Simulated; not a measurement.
# F4Fe: levels of theory

The task, for F4Fe: compare levels of theory; the runs are relaxing the atoms, batch in weak fields and harmonic vibrations.

Computed with an electronic-structure code (DFT unrestricted PBE, scalar-relativistic (X2C), Gaussian basis x2c-TZVPPall, and further levels as typed in the inputs, unless a step's input says otherwise).

1 further run of the same task is left out (it didn't finish).

**1. The starting structure**

Bond lengths: Fe1–F2 1.740 Å, Fe1–F3 1.739 Å, Fe1–F4 1.734 Å, Fe1–F5 1.707 Å. Angles: F2–Fe1–F3 95.1°, F2–Fe1–F4 116.0°, F2–Fe1–F5 117.4°, F3–Fe1–F4 115.7°, F3–Fe1–F5 118.2°, F4–Fe1–F5 96.0°.

As a file:

```xyz
5

Fe   -0.0032   -0.0160   -0.0154
F     1.2799   -0.0022    1.1601
F    -1.2871    0.0201    1.1566
F     0.0042    1.2834   -1.1640
F    -0.0002   -1.2752   -1.1684
```

**2. Relaxing the atoms: F4Fe**

Input file input.yaml:

```yaml
relax:
  f_tol: 0.001
  max_steps: 200
crystal:
  periodic: [false, false, false]
  atoms:
    - { symbol: Fe, position_ang: [-0.003189, -0.01603, -0.015352] }
    - { symbol: F, position_ang: [1.279937, -0.002167, 1.160145] }
    - { symbol: F, position_ang: [-1.287135, 0.020108, 1.156628] }
    - { symbol: F, position_ang: [0.004222, 1.283386, -1.163975] }
    - { symbol: F, position_ang: [-0.000163, -1.275198, -1.168445] }
magnetization:
  spin_polarized: true
  initial_magnetization: 4
basis:
  gaussian: { orbitals: x2c-TZVPPall }
hamiltonian:
  xc: pbe
output:
  orbitals: {}
```

Launch:

```bash
> dft run input.yaml --threads 4 --pin off --max-ram 8192MiB --backend cpu --events-out ev --progress --plain --runs-dir out
```

Log, shortened:

```text
Warning: RAYON_NUM_THREADS=4 ignored (pool sized by the plan → 4); use --threads N
[...]
Functional definition: PBE
[...]
1098 factors; their error is unknown
[...]
mean field -45499.27858740 eV, -1672.0676475683 hartree, gradient 1.7e-6 eV, S^2 6.034350; 8 other end points of the search recorded, 0 dependent functions left out
[...]
reference -45499.27862491 eV, -1672.0676489467 hartree; 33, 29 occupied and 155, 159 virtual orbitals, 1098 factors
relax step   1: F+E_penalty+E_count = -45499.27858740 eV  Δ(F+E_penalty+E_count) = +0.000e0 eV  max|allowed force component| = 6.052e-1 eV/Å  Δτ_max = 0.0000 Å  (315 SCF iters, accepted)
[...]
relax step   7: F+E_penalty+E_count = -45499.79686783 eV  Δ(F+E_penalty+E_count) = -1.432e-4 eV  max|allowed force component| = 1.760e-2 eV/Å  Δτ_max = 0.0144 Å  (35 SCF iters, accepted)
[...]
relax step   8: F+E_penalty+E_count = -45499.79697210 eV  Δ(F+E_penalty+E_count) = -1.043e-4 eV  max|allowed force component| = 6.307e-4 eV/Å  Δτ_max = 0.0057 Å  (35 SCF iters, accepted)
1098 factors; their error is unknown
[...]
mean field -45499.79697210 eV, -1672.0866978546 hartree, gradient 2.7e-5 eV, S^2 6.023730; 1 other end points of the search recorded, 0 dependent functions left out
[...]
reference -45499.79701010 eV, -1672.0866992511 hartree; 33, 29 occupied and 155, 159 virtual orbitals, 1098 factors
Total energy: -45499.79701010 eV, -1672.0866992511 hartree
Relativity: scalar
Atom 0 at    -0.001261     0.002024    -0.006204 Å, force    -0.000095    -0.000027    -0.000154 eV/Å
Atom 1 at     1.223269    -0.397604     1.144223 Å, force    -0.000370     0.000135    -0.000433 eV/Å
Atom 2 at    -1.229322     0.403366     1.139867 Å, force     0.000471    -0.000146    -0.000525 eV/Å
Atom 3 at    -0.391282     1.230284    -1.155968 Å, force     0.000195    -0.000592     0.000549 eV/Å
Atom 4 at     0.392268    -1.227972    -1.152918 Å, force    -0.000201     0.000631     0.000563 eV/Å
Dipole moment:     0.000009     0.000006     0.000003 e Å
```

Wall time 2.1 min (4 threads of AMD EPYC (Zen 3), shared host); peak memory 0.54 GiB.

The steps of the relaxation:

```csv
step,E - E(step 1) (eV),largest force component (eV/Å)
1,0.0000,0.6052
2,-0.2233,0.5089
3,-0.4580,0.4302
4,-0.5002,0.3581
5,-0.5147,0.1972
6,-0.5181,0.0321
7,-0.5183,0.0176
8,-0.5184,0.0006
```

Step 1 is the start.

Before: Bond lengths: Fe1–F2 1.740 Å, Fe1–F3 1.739 Å, Fe1–F4 1.734 Å, Fe1–F5 1.707 Å. Angles: F2–Fe1–F3 95.1°, F2–Fe1–F4 116.0°, F2–Fe1–F5 117.4°, F3–Fe1–F4 115.7°, F3–Fe1–F5 118.2°, F4–Fe1–F5 96.0°.

After: Bond lengths: Fe1–F2 1.727 Å, Fe1–F3 1.727 Å, Fe1–F4 1.727 Å, Fe1–F5 1.727 Å. Angles: F2–Fe1–F3 96.7°, F2–Fe1–F4 140.2°, F2–Fe1–F5 96.7°, F3–Fe1–F4 96.7°, F3–Fe1–F5 140.2°, F4–Fe1–F5 96.7°.

**3. Batch in weak fields**

It takes final geometries of earlier steps.

Input file input.yaml:

```yaml
magnetization:
  spin_polarized: true
  initial_magnetization: 4
hamiltonian:
  xc: pbe
batch:
  members: [f0p.yaml, f0m.yaml, f1p.yaml, f1m.yaml, f2p.yaml, f2m.yaml]
output:
  forces: true
# f0m.yaml, one of 6 members:
crystal:
  periodic: [false, false, false]
  atoms:
    - { symbol: Fe, position_ang: [-0.00126135, 0.0020241, -0.00620422] }
    - { symbol: F, position_ang: [1.22326927, -0.39760367, 1.14422337] }
    - { symbol: F, position_ang: [-1.22932188, 0.40336608, 1.13986702] }
    - { symbol: F, position_ang: [-0.39128202, 1.23028434, -1.15596753] }
    - { symbol: F, position_ang: [0.39226798, -1.22797186, -1.15291764] }
basis:
  gaussian:
    orbitals: x2c-TZVPPall
    point_charges:
      - { charge: 2.500062, position_ang: [59.998734, 0.00202, -0.0062] }
      - { charge: -2.500062, position_ang: [-60.001266, 0.00202, -0.0062] }
```

Log, shortened:

```text
Warning: RAYON_NUM_THREADS=4 ignored (pool sized by the plan → 4); use --threads N
[...]
[... 1 set-up line as earlier in the session ...]
[...]
Member 1: Total energy: -45499.79708128 eV, -1672.0867018670 hartree
Member 1: Relativity: scalar
Member 1: Atom 0 at    -0.001261     0.002024    -0.006204 Å, force    -0.035022     0.006410    -0.000151 eV/Å
Member 1: Atom 1 at     1.223269    -0.397604     1.144223 Å, force     0.011485    -0.001251     0.006186 eV/Å
Member 1: Atom 2 at    -1.229322     0.403366     1.139867 Å, force     0.012311    -0.001591    -0.007166 eV/Å
Member 1: Atom 3 at    -0.391282     1.230284    -1.155968 Å, force     0.005817    -0.002373     0.003076 eV/Å
Member 1: Atom 4 at     0.392268    -1.227972    -1.152918 Å, force     0.005405    -0.001185    -0.001947 eV/Å
Member 1: Dipole moment:    -0.006809     0.001690     0.000007 e Å
Member 3: Total energy: -45499.79708160 eV, -1672.0867018786 hartree
[...]
Member 4: Atom 2 at    -1.229322     0.403366     1.139867 Å, force     0.007410    -0.002440    -0.010857 eV/Å
Member 4: Atom 3 at    -0.391282     1.230284    -1.155968 Å, force    -0.001997     0.006383    -0.009842 eV/Å
Member 4: Atom 4 at     0.392268    -1.227972    -1.152918 Å, force     0.001997    -0.006314    -0.009768 eV/Å
Member 4: Dipole moment:     0.000008     0.000005     0.008520 e Å
Member 5: Total energy: -45499.79709842 eV, -1672.0867024968 hartree
Member 5: Relativity: scalar
Member 5: Atom 0 at    -0.001261     0.002024    -0.006204 Å, force    -0.000108    -0.000033    -0.041534 eV/Å
Member 5: Atom 1 at     1.223269    -0.397604     1.144223 Å, force     0.006590    -0.002114     0.009959 eV/Å
Member 5: Atom 2 at    -1.229322     0.403366     1.139867 Å, force    -0.006456     0.002094     0.009796 eV/Å
Member 5: Atom 3 at    -0.391282     1.230284    -1.155968 Å, force     0.002421    -0.007527     0.010892 eV/Å
Member 5: Atom 4 at     0.392268    -1.227972    -1.152918 Å, force    -0.002447     0.007581     0.010896 eV/Å
Member 5: Dipole moment:     0.000010     0.000008    -0.008513 e Å
```

It took 42 s on 4 threads of AMD EPYC (Zen 3), shared host; peak memory 0.88 GiB.

**4. Harmonic vibrations**

It takes the final geometry of step 3.

Input file input.yaml:

```yaml
crystal:
  periodic: [false, false, false]
  atoms:
    - { symbol: Fe, position_ang: [-0.00126135, 0.0020241, -0.00620422] }
    - { symbol: F, position_ang: [1.22326927, -0.39760367, 1.14422337] }
    - { symbol: F, position_ang: [-1.22932188, 0.40336608, 1.13986702] }
    - { symbol: F, position_ang: [-0.39128202, 1.23028434, -1.15596753] }
    - { symbol: F, position_ang: [0.39226798, -1.22797186, -1.15291764] }
magnetization:
  spin_polarized: true
  initial_magnetization: 4
basis:
  gaussian: { orbitals: x2c-TZVPPall }
hamiltonian:
  xc: pbe
phonons: {}
```

Launch:

```bash
> dft run input.yaml --threads 4 --pin off --max-ram 8192MiB --backend cpu --events-out ev --progress --plain --runs-dir out
```

Log, shortened:

```text
Warning: RAYON_NUM_THREADS=4 ignored (pool sized by the plan → 4); use --threads N
[...]
[... 1 set-up line as earlier in the session ...]
[...]
1098 factors; their error is unknown
[...]
mean field -45499.79697531 eV, -1672.0866979725 hartree, gradient 6.6e-5 eV, S^2 6.023730; 0 other end points of the search recorded, 0 dependent functions left out
[...]
reference -45499.79701334 eV, -1672.0866993701 hartree; 33, 29 occupied and 155, 159 virtual orbitals, 1098 factors
[...]
1098 factors; their error is unknown
mean field -45499.79688015 eV, -1672.0866944753 hartree, gradient 1.2e-6 eV, S^2 6.023730; 0 other end points of the search recorded, 0 dependent functions left out
[...]
reference -45499.79691818 eV, -1672.0866958730 hartree; 33, 29 occupied and 155, 159 virtual orbitals, 1098 factors
[...]
1098 factors; their error is unknown
[...]
1098 factors; their error is unknown
mean field -45499.79693473 eV, -1672.0866964814 hartree, gradient 1.3e-6 eV, S^2 6.023782; 0 other end points of the search recorded, 0 dependent functions left out
[...]
reference -45499.79697276 eV, -1672.0866978787 hartree; 33, 29 occupied and 155, 159 virtual orbitals, 1098 factors
Total energy: -45499.79701334 eV, -1672.0866993701 hartree
Relativity: scalar
Atom 0 at    -0.001261     0.002024    -0.006204 Å, force    -0.000112    -0.000036    -0.000142 eV/Å
Atom 1 at     1.223269    -0.397604     1.144223 Å, force    -0.000361     0.000153    -0.000447 eV/Å
Atom 2 at    -1.229322     0.403366     1.139867 Å, force     0.000486    -0.000176    -0.000559 eV/Å
Atom 3 at    -0.391282     1.230284    -1.155968 Å, force     0.000215    -0.000583     0.000556 eV/Å
Atom 4 at     0.392268    -1.227972    -1.152918 Å, force    -0.000228     0.000642     0.000593 eV/Å
Dipole moment:     0.000008     0.000006     0.000003 e Å
Vibrations: 126.26 191.34 265.47 266.83 266.83 626.33 644.67 739.67 739.68 cm⁻¹, zero-point energy 0.239727 eV
```

Run time: 2.5 min. Hardware: 4 threads of AMD EPYC (Zen 3), shared host; peak memory 0.29 GiB.

Harmonic frequencies from the force constants, with rigid motions projected out (i: imaginary):

```tsv
mode	cm⁻¹	IR (km/mol)
1	126	0.0
2	191	30.9
3	265	0.0
4	267	3.9
5	267	3.9
6	626	39.1
7	645	0.0
8	739	153.0
9	739	153.0
```

**5. Relaxing the atoms: unrestricted r2SCAN (X2C), Gaussian basis x2c-TZVPPall**

Input file input.yaml:

```yaml
relax:
  f_tol: 0.001
  max_steps: 200
crystal:
  periodic: [false, false, false]
  atoms:
    - { symbol: Fe, position_ang: [-0.003189, -0.01603, -0.015352] }
    - { symbol: F, position_ang: [1.279937, -0.002167, 1.160145] }
    - { symbol: F, position_ang: [-1.287135, 0.020108, 1.156628] }
    - { symbol: F, position_ang: [0.004222, 1.283386, -1.163975] }
    - { symbol: F, position_ang: [-0.000163, -1.275198, -1.168445] }
magnetization:
  spin_polarized: true
  initial_magnetization: 4
basis:
  gaussian: { orbitals: x2c-TZVPPall }
hamiltonian:
  xc: r2scan
```

Launch:

```bash
> dft run input.yaml --threads 4 --pin off --max-ram 8192MiB --backend cpu --events-out ev --progress --plain --runs-dir out
```

Log, shortened:

```text
Warning: RAYON_NUM_THREADS=4 ignored (pool sized by the plan → 4); use --threads N
[...]
Functional definition: r2SCAN
[...]
1098 factors; their error is unknown
[...]
mean field -45510.28878315 eV, -1672.4722647991 hartree, gradient 9.9e-6 eV, S^2 6.059852; 8 other end points of the search recorded, 0 dependent functions left out
[...]
reference -45510.28879646 eV, -1672.4722652882 hartree; 33, 29 occupied and 155, 159 virtual orbitals, 1098 factors
relax step   1: F+E_penalty+E_count = -45510.28878315 eV  Δ(F+E_penalty+E_count) = +0.000e0 eV  max|allowed force component| = 5.960e-1 eV/Å  Δτ_max = 0.0000 Å  (445 SCF iters, accepted)
[...]
relax step   7: F+E_penalty+E_count = -45510.84987492 eV  Δ(F+E_penalty+E_count) = -6.949e-5 eV  max|allowed force component| = 2.119e-3 eV/Å  Δτ_max = 0.0019 Å  (32 SCF iters, accepted)
[...]
relax step   8: F+E_penalty+E_count = -45510.84987563 eV  Δ(F+E_penalty+E_count) = -7.058e-7 eV  max|allowed force component| = 1.398e-4 eV/Å  Δτ_max = 0.0003 Å  (27 SCF iters, accepted)
1098 factors; their error is unknown
[...]
mean field -45510.84987563 eV, -1672.4928845674 hartree, gradient 4.3e-5 eV, S^2 6.035167; 1 other end points of the search recorded, 0 dependent functions left out
[...]
reference -45510.84988945 eV, -1672.4928850751 hartree; 33, 29 occupied and 155, 159 virtual orbitals, 1098 factors
Total energy: -45510.84988945 eV, -1672.4928850751 hartree
Relativity: scalar
Atom 0 at    -0.001266     0.002016    -0.006194 Å, force    -0.000032     0.000083    -0.000095 eV/Å
Atom 1 at     1.206077    -0.401008     1.134375 Å, force    -0.000057    -0.000008     0.000028 eV/Å
Atom 2 at    -1.212022     0.406618     1.130199 Å, force     0.000140    -0.000100    -0.000065 eV/Å
Atom 3 at    -0.395111     1.212997    -1.146111 Å, force    -0.000014     0.000019     0.000019 eV/Å
Atom 4 at     0.395994    -1.210525    -1.143268 Å, force    -0.000036     0.000006     0.000112 eV/Å
Dipole moment:     0.000002    -0.000004     0.000003 e Å
```

It took 3.2 min on 4 threads of AMD EPYC (Zen 3), shared host; peak memory 0.61 GiB.

The steps of the relaxation:

| step | energy from step 1 (eV) | largest force component (eV/Å) |
| --- | --- | --- |
| 1 | 0.0000 | 0.5960 |
| 2 | -0.2271 | 0.5235 |
| 3 | -0.4968 | 0.4700 |
| 4 | -0.5491 | 0.2090 |
| 5 | -0.5599 | 0.1241 |
| 6 | -0.5610 | 0.0260 |
| 7 | -0.5611 | 0.0021 |
| 8 | -0.5611 | 0.0001 |

Step 1 is the start.

Before: Bond lengths: Fe1–F2 1.740 Å, Fe1–F3 1.739 Å, Fe1–F4 1.734 Å, Fe1–F5 1.707 Å. Angles: F2–Fe1–F3 95.1°, F2–Fe1–F4 116.0°, F2–Fe1–F5 117.4°, F3–Fe1–F4 115.7°, F3–Fe1–F5 118.2°, F4–Fe1–F5 96.0°.

After: Bond lengths: Fe1–F2 1.709 Å, Fe1–F3 1.709 Å, Fe1–F4 1.709 Å, Fe1–F5 1.709 Å. Angles: F2–Fe1–F3 96.5°, F2–Fe1–F4 140.8°, F2–Fe1–F5 96.5°, F3–Fe1–F4 96.5°, F3–Fe1–F5 140.8°, F4–Fe1–F5 96.5°.

(Part 1 of 2 ends here.)
